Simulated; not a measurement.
# Li2Se: a single-point run

Wanted: a converged single-point run for Li2Se, and a check of what comes out. The structure is shown as the input types it.

Program: an electronic-structure code. Level of theory: density functional or hybrid calculation with the settings of its input, plane waves (as first typed). These are calculated values, not measurements.

### Step 1. The starting structure

It takes space group Fm-3m (No. 225, cubic). Conventional cell: a = 5.987 Å, b = 5.987 Å, c = 5.987 Å, α = 90.00°, β = 90.00°, γ = 90.00°. Li (site symmetry -43m) has 4 Se at 2.59 Å as nearest neighbours. Around Se (site symmetry m-3m) lie 8 Li at 2.59 Å.

The cell carries a charge of +2 e.

As a file:

```
CELL_PARAMETERS angstrom
0.00000 2.99346 2.99346
2.99346 0.00000 2.99346
2.99346 2.99346 0.00000
ATOMIC_POSITIONS crystal
Li 0.25000 0.25000 0.25000
Li 0.75000 0.75000 0.75000
Se 0.00000 0.00000 0.00000
```

### Step 2. Input and run

The input, input.yaml:

```yaml
crystal:
  lattice:
    - [0.0, 2.9934588658, 2.9934588658]
    - [2.9934588658, 0.0, 2.9934588658]
    - [2.9934588658, 2.9934588658, 0.0]
  atoms:
    - { symbol: Li, position: [0.25, 0.25, 0.25] }
    - { symbol: Li, position: [0.75, 0.75, 0.75] }
    - { symbol: Se, position: [0.0, 0.0, 0.0] }
kpoints:
  mp_grid: { grid: [6, 6, 6] }
hamiltonian:
  xc: r2scan
scf:
  occupations: { method: fixed }
  n_extra_bands: 4
  max_iter: 76
output:
  forces: true
  stress: true
  eigenvalues: true
total_charge: 2
```

Started as:

```sh
> dft run input.yaml --threads 4 --pin off --max-ram 3686MiB --backend cpu --events-out ev --progress --plain --runs-dir out
```

Q: Will this input give a usable result? If not, why, and what should change?

The program finished normally, with warnings (band overlap at count, metallic iterate, unresolved pair at count). It gives a pressure of 30 GPa, which is large; part of it can come from an unrelaxed start.

Look at the input: total_charge is 2. With this charge the calculation describes a differently charged system.

Run again and compare: delete total_charge (the default then holds).

Timing: the run behind this (3 atoms in its input) took 1.1 s on 4 threads of Arm Neoverse V2. The host was shared with other jobs. The program was a development build.
